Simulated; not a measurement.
What does this script print? It uses the program's Python interface.

The script, `ch3brsi_dimer.py`:
```python
import dft as az

FIRST = [
    ('C', (-0.4176, 0.3582, -0.1975)),
    ('Si', (0.0775, -0.7394, 1.1318)),
    ('Br', (2.0226, -1.5858, 0.5805)),
    ('H', (0.3168, 1.2361, -0.3529)),
    ('H', (-1.4387, 0.8366, 0.0048)),
    ('H', (-0.5605, -0.1055, -1.1667)),
]
SECOND = [
    ('C', (-3.5173, 1.957, 1.8194)),
    ('Si', (-4.9791, 1.8767, 0.7833)),
    ('Br', (-5.0444, -0.1335, -0.0877)),
    ('H', (-3.5404, 1.1973, 2.6892)),
    ('H', (-3.3982, 2.9869, 2.3067)),
    ('H', (-2.5689, 1.8231, 1.3122)),
]

def energy(atoms, ghosts=()):
    molecule = az.Crystal.molecule()
    for symbol, xyz in atoms:
        molecule = molecule.atom(symbol, xyz)
    calc = (
        molecule.calculation()
        .basis(gaussian='def2-SVPD')
        .functional('PBE0')
    )
    deck = calc.input()
    if ghosts:
        deck = deck.set(az.key.basis.gaussian.ghost_atoms, [{'symbol': s, 'position_ang': list(xyz)} for s, xyz in ghosts])
    return az.Session.from_dict(deck).plan().execute().report['free_energy_ev']

both = energy(FIRST + SECOND)
alone = energy(FIRST) + energy(SECOND)
ghosted = energy(FIRST, SECOND) + energy(SECOND, FIRST)
print(f'dimer {both:.6f} eV')
print(f'interaction, uncorrected   {96.485332 * (both - alone):8.3f} kJ/mol')
print(f'interaction, counterpoise  {96.485332 * (both - ghosted):8.3f} kJ/mol')
print(f'basis-set superposition    {96.485332 * (alone - ghosted):8.3f} kJ/mol')
```

```console
$ python ch3brsi_dimer.py
dimer -157970.765359 eV
interaction, uncorrected     -0.231 kJ/mol
interaction, counterpoise     2.776 kJ/mol
basis-set superposition       3.008 kJ/mol
```

Uncorrected it is -0.231 kJ/mol, with the counterpoise correction 2.776 kJ/mol; the difference, 3.01 kJ/mol, is the superposition error. The sign changes with the correction, so this basis doesn't settle it.

Caveats:
- Total energies depend on the basis set; only differences at equal settings carry meaning.
- The dimer is a generated trial pose of unrelaxed monomers, not a minimum, so the figure is no binding energy, and the basis set is small.
- This level lacks the dispersion part of the attraction (electrostatics and induction are there), which can decide the sign where the interaction is weak.
- Wall time of the script: 41 s on 1 thread of Arm Neoverse V2, with other jobs on the host, peak memory 0.86 GiB.
